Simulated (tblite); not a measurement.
# C2H4BFSi (SMILES FC1=CB[SiH2]1): GFN2-xTB (electronic temperature 1000 K)

Aim: the energy difference between two shapes of C2H4BFSi at GFN2-xTB (electronic temperature 1000 K), from 2 runs. Input form: a Python script.

The results are computed with tblite 0.8.0.

4 further runs of the same task are left out: 4 set aside as unsound or not needed.

### 1 The system as given

The species is C2H4BFSi (9 atoms), meant as a singlet with charge 0. As SMILES, `FC1=CB[SiH2]1`. The shape comes from a force field and isn't a relaxed structure.

Bond lengths: F1–C2 1.379 Å, C2–C3 1.369 Å, C3–B4 1.547 Å, C2–Si5 1.812 Å, B4–Si5 1.851 Å, C3–H6 1.114 Å, B4–H7 1.166 Å, Si5–H8 1.427 Å, Si5–H9 1.502 Å. Some angles: F1–C2–C3 131.7°, F1–C2–Si5 135.1°, C3–C2–Si5 93.2°, C2–C3–B4 103.2°, C3–B4–Si5 86.2°, C2–Si5–B4 77.3°, C2–C3–H6 129.6°, B4–C3–H6 127.1°, C3–B4–H7 141.0°, Si5–B4–H7 132.7°.

### 2 The charge distribution at GFN2-xTB (electronic temperature 1000 K)

Contents of molecule.sdf:

```

     RDKit          3D

  9  9  0  0  0  0  0  0  0  0999 V2000
    0.2983   -0.4830    2.4133 F   0  0  0  0  0  0  0  0  0  0  0  0
    0.2226   -0.2271    1.0603 C   0  0  0  0  0  0  0  0  0  0  0  0
    1.1640   -0.2874    0.0677 C   0  0  0  0  0  0  0  0  0  0  0  0
    0.3725    0.1212   -1.1967 B   0  0  0  0  0  0  0  0  0  0  0  0
   -1.1016    0.2417   -0.0844 Si  0  0  0  0  0  4  0  0  0  0  0  0
    2.2518   -0.5176    0.1342 H   0  0  0  0  0  0  0  0  0  0  0  0
    0.5072    0.2522   -2.3475 H   0  0  0  0  0  0  0  0  0  0  0  0
   -2.0691   -0.7942   -0.2464 H   0  0  0  0  0  0  0  0  0  0  0  0
   -1.5572    1.6478    0.1824 H   0  0  0  0  0  0  0  0  0  0  0  0
  2  1  1  0
  3  2  2  0
  4  3  1  0
  5  4  1  0
  5  2  1  0
  6  3  1  0
  7  4  1  0
  8  5  1  0
  9  5  1  0
M  END
$$$$
```

Contents of job.py:

```python
import json
import numpy as np
from tblite.interface import Calculator
from rdkit import Chem

mol = Chem.MolFromMolFile("molecule.sdf", removeHs=False, sanitize=False)
symbols = [a.GetSymbol() for a in mol.GetAtoms()]
numbers = np.array([a.GetAtomicNum() for a in mol.GetAtoms()])
positions = mol.GetConformer().GetPositions() / 0.529177210903

calculator = Calculator("GFN2-xTB", numbers, positions, charge=0, uhf=0)
calculator.set("accuracy", 0.1)
calculator.set("guess", 1)  # eeq
calculator.set("temperature", 1000 * 3.166811563e-6)  # kelvin to hartree
calculator.add("spin-polarization", 1.0)
calculator.add("bond-orders")
calculator.add("molecular-multipoles")
sp = calculator.singlepoint()

thr = 0.1
print(f"Energy: {sp.get('energy') * 627.5095:.8f} kcal/mol")
eps = np.atleast_2d(sp.get("orbital-energies")) * 27.211386
occ = np.atleast_2d(sp.get("orbital-occupations"))
filled = occ.sum(axis=0) if eps.shape[0] == 1 else occ[0]
homo = np.nonzero(filled > 0.5)[0].max()
print(f"HOMO {eps[0, homo]:.4f} eV")
if homo + 1 < eps.shape[1]:
    print(f"LUMO {eps[0, homo + 1]:.4f} eV, gap {eps[0, homo + 1] - eps[0, homo]:.4f} eV")
mu = sp.get("dipole") * 2.541746
print(f"|mu|: {np.linalg.norm(mu):.4f} D, components " + " ".join(f"{c:.4f}" for c in mu))
q = sp.get("charges")
print("atom     charge    atomic energy/Eh")
for i, (s, e) in enumerate(zip(symbols, sp.get("energies"))):
    print(f"{s:<2}{i + 1:<3} {q[i]:9.4f} {e:14.6f}")
bo = sp.get("bond-orders")
bo = bo[..., 0] if bo.ndim == 3 else bo
print("Bond orders above {}:".format(thr))
for i in range(len(symbols)):
    for k in range(i):
        if bo[i, k] > thr:
            print(f"  {symbols[k]}{k + 1}-{symbols[i]}{i + 1}  {bo[i, k]:.3f}")
print("traceless quadrupole (xx xy yy xz yz zz, e bohr^2):", np.round(sp.get("quadrupole"), 4))
out = {k: np.asarray(sp.get(k)).tolist() for k in ("energy", "gradient", "charges", "dipole", "orbital-energies", "orbital-occupations", "bond-orders", "energies", "quadrupole")}
out.update(symbols=symbols, positions=(positions * 0.529177210903).tolist())
json.dump(out, open("results.json", "w"))
```

Command:

```bash
$ python job.py
```

Output:

```text
------------------------------------------------------------
  cycle        total energy    energy error   density error
------------------------------------------------------------
      1     -13.75575434127  -1.3903979E+01   2.3158867E-01
      2     -13.86281696989  -1.0706263E-01   1.5576721E-01
      3     -13.85991804459   2.8989253E-03   9.2359687E-02
      4     -13.88585116795  -2.5933123E-02   5.4051729E-02
      5     -13.89867153542  -1.2820367E-02   2.3475074E-02
      6     -13.89585896723   2.8125682E-03   2.2147080E-02
      7     -13.90110635906  -5.2473918E-03   9.1903550E-03
      8     -13.90123697984  -1.3062078E-04   4.3821339E-03
      9     -13.90128745413  -5.0474284E-05   6.7487825E-04
     10     -13.90128721740   2.3672106E-07   4.7344727E-04
     11     -13.90128868278  -1.4653772E-06   8.2011251E-05
     12     -13.90128866675   1.6034933E-08   3.8770856E-05
     13     -13.90128868369  -1.6946855E-08   1.5740211E-05
     14     -13.90128868606  -2.3714204E-09   2.4169063E-06
     15     -13.90128868609  -2.5632829E-11   5.0255071E-07
------------------------------------------------------------

 total:                                   0.006 sec
Energy: -8723.19071276 kcal/mol
HOMO -10.0216 eV
LUMO -8.0195 eV, gap 2.0020 eV
|mu|: 1.5667 D, components 0.0651 0.0731 -1.5636
atom     charge    atomic energy/Eh
F 1     -0.2211      -4.780545
C 2      0.0509      -2.099978
C 3     -0.1283      -2.132374
B 4      0.1397      -1.204789
Si5      0.3946      -1.667887
H 6      0.0180      -0.503333
H 7     -0.0758      -0.511334
H 8     -0.0798      -0.499120
H 9     -0.0982      -0.501927
Bond orders above 0.1:
  C3-Si5  0.883
traceless quadrupole (xx xy yy xz yz zz, e bohr^2): [ 2.2496  1.6667  3.3598 -0.8564  3.0396 -5.6094]
```

Run time: 0.2 s. Hardware: 1 thread of Arm Neoverse V1, shared host.

Atomic charges (e):

```tsv
atom	Mulliken
F1	-0.221
C2	+0.051
C3	-0.128
B4	+0.140
Si5	+0.395
H6	+0.018
H7	-0.076
H8	-0.080
H9	-0.098
```

### 3 The distorted shape at the same level

Contents of molecule.sdf:

```

     RDKit          3D

  9  9  0  0  0  0  0  0  0  0999 V2000
    0.2373   -0.4859    2.4566 F   0  0  0  0  0  0  0  0  0  0  0  0
    0.1316   -0.2642    1.1054 C   0  0  0  0  0  0  0  0  0  0  0  0
    1.2215   -0.2435    0.0879 C   0  0  0  0  0  0  0  0  0  0  0  0
    0.4166    0.2436   -1.2020 B   0  0  0  0  0  0  0  0  0  0  0  0
   -1.1262    0.2750   -0.1197 Si  0  0  0  0  0  4  0  0  0  0  0  0
    2.2427   -0.5554    0.1575 H   0  0  0  0  0  0  0  0  0  0  0  0
    0.4633    0.2539   -2.3558 H   0  0  0  0  0  0  0  0  0  0  0  0
   -2.0935   -0.7660   -0.2772 H   0  0  0  0  0  0  0  0  0  0  0  0
   -1.5172    1.6617    0.1771 H   0  0  0  0  0  0  0  0  0  0  0  0
  2  1  1  0
  3  2  2  0
  4  3  1  0
  5  4  1  0
  5  2  1  0
  6  3  1  0
  7  4  1  0
  8  5  1  0
  9  5  1  0
M  END
$$$$
```

Contents of job.py:

```python
import json
import numpy as np
from tblite.interface import Calculator
from rdkit import Chem

mol = Chem.MolFromMolFile("molecule.sdf", removeHs=False, sanitize=False)
symbols = [a.GetSymbol() for a in mol.GetAtoms()]
numbers = np.array([a.GetAtomicNum() for a in mol.GetAtoms()])
positions = mol.GetConformer().GetPositions() / 0.52917721

tb = Calculator("GFN2-xTB", numbers, positions, charge=0, uhf=0)
tb.set("temperature", 1000 * 3.166811563e-6)
tb.set("accuracy", 0.1)
tb.set("guess", 1)  # eeq
tb.add("spin-polarization", 1.0)
tb.add("bond-orders")
tb.add("molecular-multipoles")
result = tb.singlepoint()

thr = 0.1
print(f"Energy: {result.get('energy'):.8f} Eh")
eps = np.atleast_2d(result.get("orbital-energies")) * 27.211386
occ = np.atleast_2d(result.get("orbital-occupations"))
filled = occ.sum(axis=0) if eps.shape[0] == 1 else occ[0]
homo = np.nonzero(filled > 0.5)[0].max()
print("  MO   occupation   energy/eV")
for i in range(max(0, homo - 4), min(eps.shape[1], homo + 5)):
    print(f"{i + 1:4d} {filled[i]:10.4f} {eps[0, i]:12.4f}")
mu = result.get("dipole") * 2.541746
print(f"Dipole moment: {np.linalg.norm(mu):.4f} D, components " + " ".join(f"{c:.4f}" for c in mu))
q = result.get("charges")
print("atom     charge    atomic energy/Eh")
for i, (s, e) in enumerate(zip(symbols, result.get("energies"))):
    print(f"{s:<2}{i + 1:<3} {q[i]:9.4f} {e:14.6f}")
bo = result.get("bond-orders")
bo = bo[..., 0] if bo.ndim == 3 else bo
print("Bond orders above {}:".format(thr))
for i in range(len(symbols)):
    for k in range(i):
        if bo[i, k] > thr:
            print(f"  {symbols[k]}{k + 1}-{symbols[i]}{i + 1}  {bo[i, k]:.3f}")
print("traceless quadrupole (xx xy yy xz yz zz, e bohr^2):", np.round(result.get("quadrupole"), 4))
out = {k: np.asarray(result.get(k)).tolist() for k in ("energy", "gradient", "charges", "dipole", "orbital-energies", "orbital-occupations", "bond-orders", "energies", "quadrupole")}
out.update(symbols=symbols, positions=(positions * 0.529177210903).tolist())
json.dump(out, open("results.json", "w"))
```

Command:

```bash
$ python job.py
```

Output:

```text
------------------------------------------------------------
  cycle        total energy    energy error   density error
------------------------------------------------------------
      1     -13.73708430025  -1.3860546E+01   2.2945697E-01
      2     -13.81936365027  -8.2279350E-02   1.6224698E-01
      3     -13.81688418020   2.4794701E-03   1.0217228E-01
      4     -13.86413676418  -4.7252584E-02   5.6343504E-02
      5     -13.87773562536  -1.3598861E-02   3.2255429E-02
      6     -13.88178642328  -4.0507979E-03   1.6789047E-02
      7     -13.88710778694  -5.3213637E-03   1.0858445E-02
      8     -13.88738308849  -2.7530155E-04   5.0162220E-03
      9     -13.88742109050  -3.8002004E-05   8.7142262E-04
     10     -13.88742433194  -3.2414422E-06   4.6541987E-04
     11     -13.88742519484  -8.6289347E-07   1.0290703E-04
     12     -13.88742503480   1.6003256E-07   1.3715193E-04
     13     -13.88742522864  -1.9384041E-07   1.8311803E-05
     14     -13.88742523090  -2.2581084E-09   5.7382228E-06
     15     -13.88742523129  -3.8430059E-10   1.0671715E-06
------------------------------------------------------------

 total:                                   0.006 sec
Energy: -13.88742523 Eh
  MO   occupation   energy/eV
   9     1.0000     -12.1612
  10     1.0000     -11.8859
  11     1.0000     -11.0856
  12     1.0000     -10.8517
  13     1.0000      -9.8814
  14     0.0000      -8.1217
  15     0.0000      -6.2258
  16     0.0000      -5.3515
  17     0.0000      -4.8075
Dipole moment: 1.6501 D, components -0.0160 0.2900 -1.6243
atom     charge    atomic energy/Eh
F 1     -0.2057      -4.775138
C 2      0.0364      -2.091707
C 3     -0.1363      -2.118177
B 4      0.1360      -1.206108
Si5      0.3848      -1.681688
H 6      0.0347      -0.501610
H 7     -0.0772      -0.511573
H 8     -0.0783      -0.499717
H 9     -0.0944      -0.501706
Bond orders above 0.1:
  C3-Si5  0.888
traceless quadrupole (xx xy yy xz yz zz, e bohr^2): [ 2.6094  1.241   3.1559 -0.3821  1.7256 -5.7653]
```

Run time: 0.22 s. Hardware: 1 thread of Arm Neoverse V1, shared host.

Atomic charges (e):

```tsv
atom	Mulliken
F1	-0.206
C2	+0.036
C3	-0.136
B4	+0.136
Si5	+0.385
H6	+0.035
H7	-0.077
H8	-0.078
H9	-0.094
```

### 4 Outcome

Level: GFN2-xTB (electronic temperature 1000 K).

| quantity | value |
| --- | --- |
| first shape: total energy | -13.90129 Eh |
| first shape: dipole moment | 1.57 D |
| first shape: HOMO energy | -10.02 eV |
| first shape: LUMO energy | -8.02 eV |
| first shape: HOMO–LUMO gap | 2.00 eV |
| first shape: largest force on an atom | 4.331 eV/Å |
| distorted shape: total energy | -13.88743 Eh |
| distorted shape: dipole moment | 1.65 D |
| distorted shape: HOMO energy | -9.88 eV |
| distorted shape: LUMO energy | -8.12 eV |
| distorted shape: HOMO–LUMO gap | 1.76 eV |
| distorted shape: largest force on an atom | 5.034 eV/Å |
| energy change with the atoms displaced | 0.377 eV |

In words: With the atoms displaced the energy rises by 0.38 eV (36.4 kJ/mol). The first shape isn't relaxed at this level, so the change isn't measured from a minimum. The largest force (first shape) is 4.33 eV/Å: the shape isn't a stationary point for this species at this level.
